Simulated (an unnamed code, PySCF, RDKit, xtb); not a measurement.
# C2H9GaS: ranking a sample of isomers, part 2 of 3

A sample of isomers of C2H9GaS is drawn. Aim: find which of them has the lowest free energy at 298.15 K, then its properties. The sample is small against all isomers, and the most stable one of this formula need not be in it. One structure proposed beforehand is put among the starts (marked given), to see whether the search confirms or beats it.

xtb, the unnamed code and PySCF; isolated molecules. The steps go on from the part before.

## Step 6: Relaxing the best candidates

5 candidates are relaxed at PBE0-D4/def2-SVP (chosen among the lowest in one piece). The first, c402a:

input.yaml reads:

```yaml
crystal:
  periodic: [false, false, false]
  atoms:
    - symbol: C
      position_ang: [-0.259444, 1.481687, -0.745770]
    - symbol: C
      position_ang: [1.549072, -0.047255, 0.673504]
    - symbol: Ga
      position_ang: [-1.294456, -1.539097, -0.016111]
    - symbol: S
      position_ang: [0.581159, -0.123440, -0.860688]
    - symbol: H
      position_ang: [0.487318, 2.269476, -0.785036]
    - symbol: H
      position_ang: [-0.837377, 1.533291, 0.176358]
    - symbol: H
      position_ang: [-0.923633, 1.554233, -1.602861]
    - symbol: H
      position_ang: [0.883487, 0.083788, 1.526032]
    - symbol: H
      position_ang: [2.256941, 0.773091, 0.598607]
    - symbol: H
      position_ang: [2.080199, -0.991556, 0.761065]
    - symbol: H
      position_ang: [-0.719551, -1.889381, 1.381395]
    - symbol: H
      position_ang: [-2.423551, -0.475594, -0.026985]
    - symbol: H
      position_ang: [-1.359764, -2.663943, -1.064809]
basis:
  gaussian: {orbitals: def2-SVP}
hamiltonian: {xc: {name: PBE0}, dispersion: d4}
scf: {lower_state_search: "off"}
relax: {f_tol: 0.006}
```

Run with:

```sh
$ dft run input.yaml --threads 2 --pin off --max-ram 5220MiB --events-out events.jsonl --progress --plain --runs-dir runs
```

Log:

```text
Warning: RAYON_NUM_THREADS=2 ignored (pool sized by the plan → 2); use --threads N
The last accepted step is kept in runs//last_step.txt (removed where the run ends without a failure and the disk answers)
Functional definition: PBE0
  name "PBE0"
  parameter a = 0.25
  parameter kappa = 0.804
  parameter beta = 0.06672455060314922
  exchange = (1 - a)*pbe_x(kappa = kappa, mu = beta*pi^2/3) + a*exact_x
  correlation = pbe_c(beta = beta)
these checks for a lower state are left out or cut short: stability, starts, cluster_reference, orbital_swaps, neighbouring_geometries, increment
1338 factors; integrals over basis functions are off by at most 3.1e-4 eV
mean field evaluation 1: about -65403.5337 eV, gradient 4.7e1 eV
mean field evaluation 2: about -65402.1079 eV, gradient 5.2e1 eV
mean field evaluation 4: about -65408.6453 eV, gradient 8.7e-1 eV
mean field evaluation 8: about -65408.6727 eV, gradient 1.6e-2 eV
mean field evaluation 16: about -65408.6727 eV, gradient 7.9e-6 eV
mean field -65408.67266058 eV, -2403.7243846857 hartree, gradient 7.9e-6 eV, S^2 0.000000; 0 other end points of the search recorded, 0 dependent functions left out
the calculation of the forces begins
reference -65408.67269379 eV, -2403.7243859062 hartree; 34, 34 occupied and 89, 89 virtual orbitals, 1338 factors
relax step   1: F+E_penalty+E_count = -65408.93403956 eV  Δ(F+E_penalty+E_count) = +0.000e0 eV  max|allowed force component| = 4.693e-1 eV/Å  Δτ_max = 0.0000 Å  (13 SCF iters, accepted)
these checks for a lower state are left out or cut short: stability, starts, cluster_reference, orbital_swaps, neighbouring_geometries, increment
1338 factors; integrals over basis functions are off by at most 3.2e-4 eV
mean field -65408.70750967 eV, -2403.7256653661 hartree, gradient 1.4e-6 eV, S^2 0.000000; 0 other end points of the search recorded, 0 dependent functions left out
the calculation of the forces begins
reference -65408.70754370 eV, -2403.7256666167 hartree; 34, 34 occupied and 89, 89 virtual orbitals, 1338 factors
relax step   2: F+E_penalty+E_count = -65408.96096329 eV  Δ(F+E_penalty+E_count) = -2.692e-2 eV  max|allowed force component| = 5.109e-1 eV/Å  Δτ_max = 0.1948 Å  (17 SCF iters, accepted)
these checks for a lower state are left out or cut short: stability, starts, cluster_reference, orbital_swaps, neighbouring_geometries, increment
1338 factors; integrals over basis functions are off by at most 3.2e-4 eV
mean field -65408.74971023 eV, -2403.7272162082 hartree, gradient 2.7e-6 eV, S^2 0.000000; 0 other end points of the search recorded, 0 dependent functions left out
the calculation of the forces begins
reference -65408.74974383 eV, -2403.7272174426 hartree; 34, 34 occupied and 89, 89 virtual orbitals, 1338 factors
relax step   3: F+E_penalty+E_count = -65409.00603114 eV  Δ(F+E_penalty+E_count) = -4.507e-2 eV  max|allowed force component| = 2.454e-1 eV/Å  Δτ_max = 0.1009 Å  (16 SCF iters, accepted)
[... from here on, the SCF cycles and remarks between the steps are left out ...]
relax step   4: F+E_penalty+E_count = -65409.00924529 eV  Δ(F+E_penalty+E_count) = -3.214e-3 eV  max|allowed force component| = 1.657e-1 eV/Å  Δτ_max = 0.0177 Å  (19 SCF iters, accepted)
relax step   5: F+E_penalty+E_count = -65409.01116655 eV  Δ(F+E_penalty+E_count) = -1.921e-3 eV  max|allowed force component| = 6.832e-2 eV/Å  Δτ_max = 0.0317 Å  (18 SCF iters, accepted)
relax step   6: F+E_penalty+E_count = -65409.01185929 eV  Δ(F+E_penalty+E_count) = -6.927e-4 eV  max|allowed force component| = 8.576e-3 eV/Å  Δτ_max = 0.0297 Å  (19 SCF iters, accepted)
relax step   7: F+E_penalty+E_count = -65409.01210334 eV  Δ(F+E_penalty+E_count) = -2.440e-4 eV  max|allowed force component| = 1.946e-2 eV/Å  Δτ_max = 0.0270 Å  (19 SCF iters, accepted)
relax step   8: F+E_penalty+E_count = -65409.01192746 eV  Δ(F+E_penalty+E_count) = +1.759e-4 eV  max|allowed force component| = 1.123e-1 eV/Å  Δτ_max = 0.1511 Å  (17 SCF iters, rejected (line search))
relax step   9: F+E_penalty+E_count = -65409.01302787 eV  Δ(F+E_penalty+E_count) = -9.245e-4 eV  max|allowed force component| = 3.863e-2 eV/Å  Δτ_max = 0.0737 Å  (18 SCF iters, accepted)
relax step  10: F+E_penalty+E_count = -65409.01383293 eV  Δ(F+E_penalty+E_count) = -8.051e-4 eV  max|allowed force component| = 9.136e-2 eV/Å  Δτ_max = 0.0973 Å  (18 SCF iters, accepted)
relax step  11: F+E_penalty+E_count = -65409.01535270 eV  Δ(F+E_penalty+E_count) = -1.520e-3 eV  max|allowed force component| = 9.581e-2 eV/Å  Δτ_max = 0.0444 Å  (18 SCF iters, accepted)
relax step  12: F+E_penalty+E_count = -65409.01718242 eV  Δ(F+E_penalty+E_count) = -1.830e-3 eV  max|allowed force component| = 2.171e-1 eV/Å  Δτ_max = 0.1952 Å  (17 SCF iters, accepted)
relax step  13: F+E_penalty+E_count = -65409.02069621 eV  Δ(F+E_penalty+E_count) = -3.514e-3 eV  max|allowed force component| = 2.267e-1 eV/Å  Δτ_max = 0.0899 Å  (18 SCF iters, accepted)
relax step  14: F+E_penalty+E_count = -65409.03732573 eV  Δ(F+E_penalty+E_count) = -1.663e-2 eV  max|allowed force component| = 3.359e-2 eV/Å  Δτ_max = 0.1688 Å  (17 SCF iters, accepted)
relax step  15: F+E_penalty+E_count = -65409.02613780 eV  Δ(F+E_penalty+E_count) = +1.119e-2 eV  max|allowed force component| = 6.114e-1 eV/Å  Δτ_max = 0.1546 Å  (18 SCF iters, rejected (line search))
relax step  16: F+E_penalty+E_count = -65409.04137102 eV  Δ(F+E_penalty+E_count) = -4.045e-3 eV  max|allowed force component| = 3.809e-2 eV/Å  Δτ_max = 0.0757 Å  (18 SCF iters, accepted)
relax step  17: F+E_penalty+E_count = -65409.04597453 eV  Δ(F+E_penalty+E_count) = -4.604e-3 eV  max|allowed force component| = 4.468e-2 eV/Å  Δτ_max = 0.0975 Å  (17 SCF iters, accepted)
relax step  18: F+E_penalty+E_count = -65409.05014388 eV  Δ(F+E_penalty+E_count) = -4.169e-3 eV  max|allowed force component| = 1.226e-1 eV/Å  Δτ_max = 0.1463 Å  (17 SCF iters, accepted)
relax step  19: F+E_penalty+E_count = -65409.04875415 eV  Δ(F+E_penalty+E_count) = +1.390e-3 eV  max|allowed force component| = 2.150e-1 eV/Å  Δτ_max = 0.1317 Å  (17 SCF iters, rejected (line search))
relax step  20: F+E_penalty+E_count = -65409.05365838 eV  Δ(F+E_penalty+E_count) = -3.514e-3 eV  max|allowed force component| = 6.249e-2 eV/Å  Δτ_max = 0.0642 Å  (18 SCF iters, accepted)
relax step  21: F+E_penalty+E_count = -65409.05529280 eV  Δ(F+E_penalty+E_count) = -1.634e-3 eV  max|allowed force component| = 6.541e-2 eV/Å  Δτ_max = 0.0974 Å  (18 SCF iters, accepted)
relax step  22: F+E_penalty+E_count = -65409.05786990 eV  Δ(F+E_penalty+E_count) = -2.577e-3 eV  max|allowed force component| = 4.820e-2 eV/Å  Δτ_max = 0.0891 Å  (18 SCF iters, accepted)
relax step  23: F+E_penalty+E_count = -65409.05830020 eV  Δ(F+E_penalty+E_count) = -4.303e-4 eV  max|allowed force component| = 4.230e-2 eV/Å  Δτ_max = 0.0328 Å  (19 SCF iters, accepted)
relax step  24: F+E_penalty+E_count = -65409.05856297 eV  Δ(F+E_penalty+E_count) = -2.628e-4 eV  max|allowed force component| = 3.203e-2 eV/Å  Δτ_max = 0.0188 Å  (13 SCF iters, accepted)
relax step  25: F+E_penalty+E_count = -65409.05878931 eV  Δ(F+E_penalty+E_count) = -2.263e-4 eV  max|allowed force component| = 2.299e-2 eV/Å  Δτ_max = 0.0323 Å  (19 SCF iters, accepted)
relax step  26: F+E_penalty+E_count = -65409.05881945 eV  Δ(F+E_penalty+E_count) = -3.014e-5 eV  max|allowed force component| = 1.563e-2 eV/Å  Δτ_max = 0.0127 Å  (12 SCF iters, accepted)
relax step  27: F+E_penalty+E_count = -65409.05882925 eV  Δ(F+E_penalty+E_count) = -9.806e-6 eV  max|allowed force component| = 7.962e-3 eV/Å  Δτ_max = 0.0062 Å  (12 SCF iters, accepted)
these checks for a lower state are left out or cut short: stability, starts, cluster_reference, orbital_swaps, neighbouring_geometries, increment
1338 factors; integrals over basis functions are off by at most 3.5e-4 eV
mean field -65408.79930661 eV, -2403.7290388415 hartree, gradient 1.7e-6 eV, S^2 0.000000; 0 other end points of the search recorded, 0 dependent functions left out
the calculation of the forces begins
reference -65408.79933989 eV, -2403.7290400642 hartree; 34, 34 occupied and 89, 89 virtual orbitals, 1338 factors
relax step  28: F+E_penalty+E_count = -65409.05883306 eV  Δ(F+E_penalty+E_count) = -3.809e-6 eV  max|allowed force component| = 2.396e-3 eV/Å  Δτ_max = 0.0020 Å  (12 SCF iters, accepted)
Total energy: -65409.05886633 eV, -2403.7385774853 hartree
Atom 0 at    -0.288184     1.604075    -0.455184 Å, force    -0.002375    -0.002238     0.000722 eV/Å
Atom 1 at     1.626179    -0.201916     0.437350 Å, force     0.000137     0.000929    -0.000120 eV/Å
Atom 2 at    -1.397106    -1.520125    -0.064311 Å, force    -0.002396    -0.000074     0.002061 eV/Å
Atom 3 at     0.417998     0.001570    -0.885916 Å, force     0.000467    -0.001183    -0.000085 eV/Å
Atom 4 at     0.473866     2.389856    -0.552538 Å, force     0.000492     0.000853     0.000689 eV/Å
Atom 5 at    -0.698492     1.578193     0.564583 Å, force     0.001067     0.000600    -0.001299 eV/Å
Atom 6 at    -1.101783     1.793690    -1.168125 Å, force     0.000406    -0.000328     0.000211 eV/Å
Atom 7 at     1.130732    -0.148260     1.417392 Å, force     0.000500     0.000337     0.000746 eV/Å
Atom 8 at     2.411309     0.562235     0.351534 Å, force    -0.000010     0.000029     0.000145 eV/Å
Atom 9 at     2.070368    -1.198231     0.310242 Å, force     0.000195    -0.000482    -0.000149 eV/Å
Atom 10 at    -1.470155    -0.875850     1.385244 Å, force     0.000962     0.000266    -0.000973 eV/Å
Atom 11 at    -2.517881    -1.125760    -1.103309 Å, force    -0.000798     0.000602    -0.001156 eV/Å
Atom 12 at    -0.636452    -2.894176    -0.222261 Å, force     0.001353     0.000688    -0.000793 eV/Å
Dipole moment:     0.623918     0.699087     0.073887 e Å
Checks for a lower state left out: stability, starts, cluster_reference, orbital_swaps, neighbouring_geometries, increment
```

It took 2.4 min on 2 threads of Arm Neoverse N1, shared host; peak memory 0.31 GiB.

Energy change by step (eV): 0.0000, -0.0269, -0.0720, -0.0752, -0.0771, -0.0778, -0.0781, -0.0779, -0.0790, -0.0798, -0.0813, -0.0831, -0.0867, -0.1033, -0.0921, -0.1073, -0.1119, -0.1161, -0.1147, -0.1196, -0.1213, -0.1238, -0.1243, -0.1245, -0.1247, -0.1248, -0.1248, -0.1248.

After the run. Bond lengths: C1–S4 1.803 Å, C2–S4 1.803 Å, Ga3–S4 2.507 Å, C1–H5 1.099 Å, C1–H6 1.100 Å, C1–H7 1.098 Å, C2–H8 1.099 Å, C2–H9 1.099 Å, C2–H10 1.098 Å, Ga3–H11 1.588 Å, Ga3–H12 1.578 Å, Ga3–H13 1.578 Å. Some angles: C1–S4–C2 100.8°, C1–S4–Ga3 100.2°, C2–S4–Ga3 100.1°, S4–C1–H5 110.0°, S4–C1–H6 110.3°, S4–C1–H7 106.8°, S4–C2–H8 110.3°, S4–C2–H9 110.1°, S4–C2–H10 106.8°, S4–Ga3–H11 94.9°.

## Step 7: After refinement

```
label     spin  r2SCAN-D4/def2-SVP (kcal/mol)  PBE0-D4/def2-SVP, relaxed (kcal/mol)     time
c294a  singlet                            0.0                                   0.0     62 s
c239a  singlet                            5.9                                   5.6  1.7 min
c870a  singlet                            8.1                                   7.3     75 s
c870b  singlet                            8.8                                   8.3     90 s
c402a  singlet                            9.6                                   8.5  2.4 min
```

c294a: Bond lengths: C1–Ga3 1.985 Å, C2–Ga3 1.985 Å, Ga3–S4 2.712 Å, C1–H5 1.102 Å, C1–H6 1.101 Å, C1–H7 1.103 Å, Ga3–H8 1.581 Å, C2–H9 1.101 Å, C2–H10 1.103 Å, C2–H11 1.102 Å, S4–H12 1.351 Å, S4–H13 1.351 Å. Some angles: C1–Ga3–C2 118.8°, C1–Ga3–S4 95.9°, C2–Ga3–S4 95.8°, C1–Ga3–H8 119.1°, C2–Ga3–H8 119.1°, S4–Ga3–H8 95.8°, Ga3–C1–H5 112.2°, Ga3–C1–H6 112.5°, Ga3–C1–H7 109.5°, Ga3–C2–H9 112.5°.

c239a: Bond lengths: C2–Ga3 1.987 Å, C1–S4 1.812 Å, Ga3–S4 2.579 Å, C1–H5 1.098 Å, C1–H6 1.098 Å, C1–H7 1.097 Å, S4–H8 1.352 Å, Ga3–H9 1.580 Å, Ga3–H10 1.585 Å, C2–H11 1.102 Å, C2–H12 1.102 Å, C2–H13 1.103 Å. Some angles: C2–Ga3–S4 99.5°, C1–S4–Ga3 100.3°, C2–Ga3–H9 118.7°, C2–Ga3–H10 118.5°, S4–Ga3–H9 97.3°, S4–Ga3–H10 93.6°, Ga3–C2–H11 112.0°, Ga3–C2–H12 113.2°, Ga3–C2–H13 109.0°, C1–S4–H8 98.0°.

c870a: Bond lengths: C1–C2 1.524 Å, C2–Ga3 1.992 Å, Ga3–S4 2.643 Å, C1–H5 1.104 Å, C1–H6 1.102 Å, C1–H7 1.104 Å, C2–H8 1.104 Å, C2–H9 1.106 Å, Ga3–H10 1.580 Å, Ga3–H11 1.582 Å, S4–H12 1.351 Å, S4–H13 1.351 Å. Some angles: C1–C2–Ga3 115.8°, C2–Ga3–S4 98.6°, C1–C2–H8 110.9°, C1–C2–H9 109.7°, Ga3–C2–H8 109.2°, Ga3–C2–H9 105.6°, C2–C1–H5 112.8°, C2–C1–H6 111.7°, C2–C1–H7 112.1°, C2–Ga3–H10 119.3°.

c870b: Bond lengths: C1–C2 1.528 Å, C2–Ga3 1.995 Å, Ga3–S4 2.640 Å, C1–H5 1.103 Å, C1–H6 1.103 Å, C1–H7 1.104 Å, C2–H8 1.105 Å, C2–H9 1.105 Å, Ga3–H10 1.582 Å, Ga3–H11 1.582 Å, S4–H12 1.352 Å, S4–H13 1.352 Å. Some angles: C1–C2–Ga3 112.7°, C2–Ga3–S4 97.9°, C1–C2–H8 109.8°, C1–C2–H9 109.8°, Ga3–C2–H8 109.0°, Ga3–C2–H9 109.0°, C2–C1–H5 111.8°, C2–C1–H6 111.8°, C2–C1–H7 112.4°, C2–Ga3–H10 119.1°.

## Step 8: Vibrations and thermal terms

The lowest few in one piece go on as finalists. In this search the thermal terms come from GFN2-xTB at its own nearest minimum. The first, c402a:

start.xyz reads:

```xyz
13
c402a
C     -0.288184     1.604075    -0.455184
C      1.626179    -0.201916     0.437350
Ga    -1.397106    -1.520125    -0.064311
S      0.417998     0.001570    -0.885916
H      0.473866     2.389856    -0.552538
H     -0.698492     1.578193     0.564583
H     -1.101783     1.793690    -1.168125
H      1.130732    -0.148260     1.417392
H      2.411309     0.562235     0.351534
H      2.070368    -1.198231     0.310242
H     -1.470155    -0.875850     1.385244
H     -2.517881    -1.125760    -1.103309
H     -0.636452    -2.894176    -0.222261
```

Run with:

```sh
$ xtb start.xyz --gfn 2 --ohess tight
```

Log (excerpt; [...] marks lines left out):

```text
[...]
         ::                     SUMMARY                     ::
         :::::::::::::::::::::::::::::::::::::::::::::::::::::
         :: total energy             -13.293555363706 Eh    ::
         :: gradient norm              0.000355120879 Eh/a0 ::
         :: HOMO-LUMO gap              4.548231602733 eV    ::
         ::.................................................::
         :: SCC energy               -13.425265806708 Eh    ::
         :: -> isotropic ES            0.017976065137 Eh    ::
         :: -> anisotropic ES          0.000907160306 Eh    ::
         :: -> anisotropic XC          0.007572761685 Eh    ::
         :: -> dispersion             -0.008580038856 Eh    ::
         :: repulsion energy           0.131710443002 Eh    ::
         :: add. restraining           0.000000000000 Eh    ::
         :: total charge              -0.000000000000 e     ::
         :::::::::::::::::::::::::::::::::::::::::::::::::::::
[...]
          | TOTAL ENERGY              -13.293555363707 Eh   |
          | TOTAL ENTHALPY            -13.190936990721 Eh   |
          | TOTAL FREE ENERGY         -13.233930972157 Eh   |
          | GRADIENT NORM               0.000355114025 Eh/α |
[...]
```

## Step 9: Zero-point energy and free-energy terms

As xtb prints them, at 298.15 K, with its own treatment of low modes:

```
label                    SMILES     spin  lowest mode (cm⁻¹)  zero-point (kcal/mol)  G − E (kcal/mol)
c294a  [CH3][GaH-]([CH3])[SH2+]  singlet                  63                   56.5              34.2
c239a        C[SH+][GaH2-][CH3]  singlet                  66                   57.8              36.5
c870a       C[CH2][GaH2-][SH2+]  singlet                  31                   56.8              35.3
c870b       C[CH2][GaH2-][SH2+]  singlet                  37                   56.8              35.1
c402a           C[S+](C)[GaH3-]  singlet                  44                   58.4              37.4
```

## Step 10: The final energy

Each finalist gets a single point at CCSD(T)/def2-SVP + MP2/def2-TZVPP - MP2/def2-SVP.

c294a, CCSD(T)/def2-SVP:

input.yaml reads:

```yaml
crystal:
  periodic: [false, false, false]
  atoms:
    - symbol: C
      position_ang: [1.317473, -0.161141, 0.647489]
    - symbol: C
      position_ang: [-1.808598, -0.143727, -0.733599]
    - symbol: Ga
      position_ang: [0.051450, -0.837962, -0.724105]
    - symbol: S
      position_ang: [-0.528306, -3.159204, 0.552481]
    - symbol: H
      position_ang: [0.825013, 0.013543, 1.617901]
    - symbol: H
      position_ang: [2.171813, -0.838898, 0.802446]
    - symbol: H
      position_ang: [1.733421, 0.806125, 0.318358]
    - symbol: H
      position_ang: [0.626429, -1.513420, -2.032884]
    - symbol: H
      position_ang: [-2.505616, -0.814442, -1.260397]
    - symbol: H
      position_ang: [-1.836914, 0.824364, -1.261716]
    - symbol: H
      position_ang: [-2.191215, 0.033590, 0.284703]
    - symbol: H
      position_ang: [0.058742, -2.824180, 1.722191]
    - symbol: H
      position_ang: [-1.750726, -2.776277, 0.981556]
basis:
  gaussian:
    orbitals: def2-SVP
correlation:
  method: ccsd_t
  frozen_orbitals: {H: 0, S: 5, Ga: 9, C: 1}
```

Run with:

```sh
$ dft run input.yaml --threads 2 --pin off --max-ram 5220MiB --events-out events.jsonl --progress --plain --runs-dir runs
```

Log (excerpt; [...] marks lines left out):

```text
Warning: RAYON_NUM_THREADS=2 ignored (pool sized by the plan → 2); use --threads N
Functional definition: HF
  name "HF"
[...]
1244 factors; integrals over basis functions are off by at most 1.1e-3 eV
[...]
mean field -65343.19360868 eV, -2401.3180739116 hartree, gradient 2.9e-6 eV, S^2 0.000000; 0 other end points of the search recorded, 0 dependent functions left out
16 core orbitals not correlated: weight in the atoms' cores, before any rotation towards them, 1.000 or more for the frozen orbitals, at most 0.000 for the correlated occupied ones
reference -65343.19360868 eV, -2401.3180739116 hartree; 18, 18 occupied and 89, 89 virtual orbitals, 1244 factors
second order -18.15766999 eV of doubles, -0.00000000 eV of singles
cycle   1  -18.87912646 eV  change   -7.2e-1 eV  update   1.0e-1
[...]
cycle   8  -19.57639648 eV  change   -1.6e-5 eV  update   2.9e-5
perturbative correction -0.56826290 eV, -0.0208832765 hartree
Total energy: -65363.33826806 eV, -2402.0583764894 hartree
```

Run time: 31 s. Hardware: 2 threads of Arm Neoverse N1, shared host; peak memory 0.69 GiB.

## Step 11: c294a at MP2/def2-TZVPP

input.yaml reads:

```yaml
crystal:
  periodic: [false, false, false]
  atoms:
    - {symbol: C, position_ang: [1.317473, -0.161141, 0.647489]}
    - {symbol: C, position_ang: [-1.808598, -0.143727, -0.733599]}
    - {symbol: Ga, position_ang: [0.051450, -0.837962, -0.724105]}
    - {symbol: S, position_ang: [-0.528306, -3.159204, 0.552481]}
    - {symbol: H, position_ang: [0.825013, 0.013543, 1.617901]}
    - {symbol: H, position_ang: [2.171813, -0.838898, 0.802446]}
    - {symbol: H, position_ang: [1.733421, 0.806125, 0.318358]}
    - {symbol: H, position_ang: [0.626429, -1.513420, -2.032884]}
    - {symbol: H, position_ang: [-2.505616, -0.814442, -1.260397]}
    - {symbol: H, position_ang: [-1.836914, 0.824364, -1.261716]}
    - {symbol: H, position_ang: [-2.191215, 0.033590, 0.284703]}
    - {symbol: H, position_ang: [0.058742, -2.824180, 1.722191]}
    - {symbol: H, position_ang: [-1.750726, -2.776277, 0.981556]}
basis:
  gaussian:
    orbitals: def2-TZVPP
correlation:
  method: mp2
  frozen_orbitals: {H: 0, S: 5, Ga: 9, C: 1}
```

Run with:

```sh
$ dft run input.yaml --threads 2 --pin off --max-ram 5220MiB --events-out events.jsonl --progress --plain --runs-dir runs
```

Log (excerpt; [...] marks lines left out):

```text
Warning: RAYON_NUM_THREADS=2 ignored (pool sized by the plan → 2); use --threads N
[... 2 set-up lines as earlier in the session ...]
[...]
1596 factors; integrals over basis functions are off by at most 1.2e-3 eV
[...]
mean field -65356.09932136 eV, -2401.7923501046 hartree, gradient 3.6e-6 eV, S^2 0.000000; 0 other end points of the search recorded, 0 dependent functions left out
16 core orbitals not correlated: weight in the atoms' cores, before any rotation towards them, 1.000 or more for the frozen orbitals, at most 0.000 for the correlated occupied ones
reference -65356.09932136 eV, -2401.7923501046 hartree; 18, 18 occupied and 244, 244 virtual orbitals, 1596 factors
second order -21.84525872 eV of doubles, -0.00000000 eV of singles
Total energy: -65377.94458007 eV, -2402.5951485552 hartree
```

Run time: 14 s. Hardware: 2 threads of Arm Neoverse N1, shared host; peak memory 0.72 GiB.

[end of part 2 of 3]
